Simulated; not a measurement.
# HfTeSe: the cost of one run

Computed with an electronic-structure code (DFT PBE+D3(BJ), scalar-relativistic, plane waves, PAW, unless a step's input says otherwise).

**1. The starting structure**

Symmetry: P3m1, No. 156, trigonal system. Conventional cell: a = 3.884 Å, b = 3.884 Å, c = 20.271 Å, α = 90.00°, β = 90.00°, γ = 120.00°. Se (site symmetry 3m) is surrounded by 3 Hf at 2.67 Å. Around Hf (site symmetry 3m) lie 3 Se at 2.67 Å and 3 Te at 2.89 Å. Around Te (site symmetry 3m) lie 3 Hf at 2.89 Å.

As a file:

```
CELL_PARAMETERS angstrom
3.88401 0.00000 0.00000
-1.94201 3.36365 0.00000
0.00000 0.00000 20.27103
ATOMIC_POSITIONS crystal
Se 0.33333 0.66667 0.41932
Hf 0.00000 0.00000 0.49087
Te 0.66667 0.33333 0.58068
```

Free-standing sheet.

**2. Relaxing the sheet and its cell in the plane**

input.yaml reads:

```yaml
crystal:
  lattice:
    - [3.88401291, 0.0, 0.0]
    - [-1.94200646, 3.36365385, 0.0]
    - [0.0, 0.0, 20.271031604]
  atoms:
    - { symbol: Se, position: [0.33333333, 0.66666666, 0.4193175841] }
    - { symbol: Hf, position: [0.0, 0.0, 0.4908658842] }
    - { symbol: Te, position: [0.66666667, 0.33333334, 0.5806824159] }
basis:
  ecutwfc: 420.0
  fft_grid_basis: typed
kpoints:
  mp_grid: { grid: [12, 12, 1] }
hamiltonian:
  xc: pbe
  dispersion: d3bj
scf:
  occupations: { method: gaussian, width: 0.05 }
output:
  forces: true
  eigenvalues: true
  stress: true
efield:
  axis: 3
  dipole_correction: true
  ramp_width: 0.04
relax:
  adjacent_minimum: "off"
  f_tol: 0.02
  max_steps: 60
  cell: { fix: [c, alpha, beta], stress_tol: 0.05 }
```

Launch:

```console
dft run input.yaml --threads 1 --pin off --max-ram 2211MiB --backend cpu --events-out ev --progress --plain --runs-dir out
```

Q: Estimate wall time and peak memory on 1 thread of Intel Xeon 6975P-C (Granite Rapids), shared host.

About 85 s, with a peak of 0.63 GiB.
